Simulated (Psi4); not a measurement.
# Cu2 (SMILES [Cu][Cu]) at r2SCAN/def2-SVPD

What is the energy change on altering one bond length of Cu2 at r2SCAN/def2-SVPD? 

The calculation is run with Psi4 1.11.

15 further runs of the same task are left out: 15 that didn't finish.

**1. Starting point**

Cu2 has 2 atoms, charge 0, and is taken as a singlet. As SMILES, `[Cu][Cu]`. Geometry: the measured bond length.

Bond lengths: Cu1–Cu2 2.220 Å.

**2. Energy and forces at r2SCAN/def2-SVPD**

job.dat

```
memory 1.6 GB

molecule geom {
  Cu
  Cu 1 r2

  r2 = 2.2197
  symmetry c1
  no_reorient
  no_com
}

set {
  reference rks
  puream true
  e_convergence 1e-09
  d_convergence 1e-08
  scf_type pk
  dft_radial_points 99
  dft_spherical_points 590
}

gradient("r2scan/def2-SVPD")
print_variables()
```

Command:

```bash
$ psi4 -i job.dat -o job.out -n 1
```

job.out:

```text
[...]
  Running in c1 symmetry.
[...]
  Nuclear repulsion =  200.494676836270656
[...]
  Multiplicity = 1
[...]
  Nalpha       = 29
  Nbeta        = 29
[...]
    Number of basis functions: 68
[...]
   @RKS iter   1: -3276.31472741433299   -5.86853e-01   4.31429e-02 DIIS/ADIIS
[...]
   @RKS iter  12: -3280.51023752292622   -8.64020e-12   1.20359e-09 DIIS
[...]
    Orbital Energies [Eh]
    ---------------------
    Doubly Occupied:
       1A   -322.441646     2A   -322.441613     3A    -38.608553
       4A    -38.608528     5A    -33.800271     6A    -33.800267
       7A    -33.797683     8A    -33.797683     9A    -33.797663
      10A    -33.797663    11A     -4.191044    12A     -4.190389
      13A     -2.679496    14A     -2.674245    15A     -2.668541
      16A     -2.668541    17A     -2.668030    18A     -2.668030
      19A     -0.210992    20A     -0.183043    21A     -0.183043
      22A     -0.169687    23A     -0.160171    24A     -0.160170
      25A     -0.153657    26A     -0.153657    27A     -0.149907
      28A     -0.149907    29A     -0.149407
[...]
  @RKS Final Energy: -3280.51023752292622
   => Energetics <=
    Nuclear Repulsion Energy =            200.4946768362706564
    One-Electron Energy =               -4976.4530336582683958
    Two-Electron Energy =                1629.8315588086047683
    DFT Exchange-Correlation Energy =    -134.3834395095333889
    Empirical Dispersion Energy =           0.0000000000000000
    VV10 Nonlocal Energy =                  0.0000000000000000
    Total Energy =                      -3280.5102375229262179
[...]
 Multipole Moments:
 ------------------------------------------------------------------------------------
     Multipole            Electronic (a.u.)      Nuclear  (a.u.)        Total (a.u.)
 ------------------------------------------------------------------------------------
 L = 1.  Multiply by 2.5417464519 to convert [e a0] to [Debye]
 Dipole X            :          0.0000000            0.0000000            0.0000000
 Dipole Y            :         -0.0000000            0.0000000           -0.0000000
 Dipole Z            :         -0.0000003            0.0000000           -0.0000003
 Magnitude           :                                                    0.0000003
[...]
  -Total Gradient:
     Atom            X                  Y                   Z
    ------   -----------------  -----------------  -----------------
       1        0.000000000000     0.000000000001    -0.008506608928
       2        0.000000000000     0.000000000002     0.008506608917
[...]
```

It took 11 s on 1 thread of Intel Xeon Platinum 8488C (Sapphire Rapids), shared host; peak memory 0.65 GiB.

**3. The distorted shape, same level**

run.py

```python
import numpy as np
from ase.calculators.psi4 import Psi4
from ase import Atoms

atoms = Atoms(['Cu', 'Cu'], positions=[
    [0.000000, 0.000000, -1.775800],
    [0.000000, 0.000000, 2.219700],
])
calc = Psi4(atoms=atoms, method='r2scan', basis='def2-SVPD', memory='1600MB', num_threads=1, charge=0, multiplicity=1, label='calc')
calc.psi4.set_options({'puream': True, 'e_convergence': 1e-09, 'd_convergence': 1e-08, 'scf_type': 'pk', 'dft_radial_points': 99, 'dft_spherical_points': 590})
atoms.calc = calc

forces = atoms.get_forces()
print(f'energy: {atoms.get_potential_energy():.6f} eV')
print('forces / eV A^-1')
print(np.round(forces, 5))
```

Command:

```bash
$ python run.py
```

calc.dat:

```text
[...]
  Running in c1 symmetry.
[...]
  Nuclear repulsion =  111.384816461887127
[...]
  Multiplicity = 1
[...]
  Nalpha       = 29
  Nbeta        = 29
[...]
    Number of basis functions: 68
[...]
   @RKS iter   1: -3276.38963064327299   -1.41614e+00   4.18807e-02 DIIS/ADIIS
[...]
   @RKS iter  13: -3280.41997333531117   -1.36424e-11   3.69944e-09 DIIS
[...]
    Orbital Energies [Eh]
    ---------------------
    Doubly Occupied:
       1A   -322.417232     2A   -322.417225     3A    -38.581776
       4A    -38.581767     5A    -33.771913     6A    -33.771913
       7A    -33.771910     8A    -33.771910     9A    -33.771583
      10A    -33.771573    11A     -4.172637    12A     -4.172634
      13A     -2.655061    14A     -2.655056    15A     -2.653543
      16A     -2.653543    17A     -2.653543    18A     -2.653543
      19A     -0.155242    20A     -0.149429    21A     -0.148211
      22A     -0.148211    23A     -0.148155    24A     -0.148155
      25A     -0.147200    26A     -0.147199    27A     -0.147189
      28A     -0.147188    29A     -0.146593
[...]
  @RKS Final Energy: -3280.41997333531117
   => Energetics <=
    Nuclear Repulsion Energy =            111.3848164618871266
    One-Electron Energy =               -4799.2280700839492056
    Two-Electron Energy =                1541.8209326745970884
    DFT Exchange-Correlation Energy =    -134.3976523878467049
    Empirical Dispersion Energy =           0.0000000000000000
    VV10 Nonlocal Energy =                  0.0000000000000000
    Total Energy =                      -3280.4199733353111696
[...]
 Multipole Moments:
 ------------------------------------------------------------------------------------
     Multipole            Electronic (a.u.)      Nuclear  (a.u.)        Total (a.u.)
 ------------------------------------------------------------------------------------
 L = 1.  Multiply by 2.5417464519 to convert [e a0] to [Debye]
 Dipole X            :          0.0000000            0.0000000            0.0000000
 Dipole Y            :          0.0000000            0.0000000            0.0000000
 Dipole Z            :         -0.0000032            0.0000000           -0.0000032
 Magnitude           :                                                    0.0000032
[...]
  -Total Gradient:
     Atom            X                  Y                   Z
    ------   -----------------  -----------------  -----------------
       1       -0.000000000001    -0.000000000000    -0.016038595464
       2       -0.000000000001     0.000000000001     0.016038595494
[...]
```

Standard output:

```text
energy: -89264.774216 eV
forces / eV A^-1
[[ 0.       0.       0.82474]
 [ 0.      -0.      -0.82474]]
```

Run time: 7.8 s. Hardware: 1 thread of Intel Xeon Platinum 8488C (Sapphire Rapids), shared host; peak memory 0.63 GiB.

**4. Summary of results**

Level: r2SCAN/def2-SVPD.

| quantity | value |
| --- | --- |
| first shape: total energy | -3280.51024 Eh |
| first shape: dipole moment | 0.00 D |
| first shape: HOMO energy | -4.07 eV |
| first shape: LUMO energy | -2.39 eV |
| first shape: HOMO–LUMO gap | 1.68 eV |
| first shape: largest force on an atom | 0.437 eV/Å |
| distorted shape: total energy | -3280.41997 Eh |
| distorted shape: dipole moment | 0.00 D |
| distorted shape: HOMO energy | -3.99 eV |
| distorted shape: LUMO energy | -3.34 eV |
| distorted shape: HOMO–LUMO gap | 0.65 eV |
| distorted shape: largest force on an atom | 0.825 eV/Å |
| energy change with the Cu1–Cu2 bond stretched from 2.220 to 3.995 Å | 2.456 eV |

In words: One bond (distorted shape) is far stretched, which a spin-restricted single reference describes badly; a broken-symmetry solution may lie lower. With the Cu1–Cu2 bond stretched from 2.220 to 3.995 Å the energy rises by 2.46 eV (237 kJ/mol). The first shape isn't relaxed at this level, so the change isn't measured from a minimum. A restricted reference can't describe the breaking bond well at this length. The largest force (first shape) is 0.44 eV/Å: the shape isn't a stationary point for this species at this level.
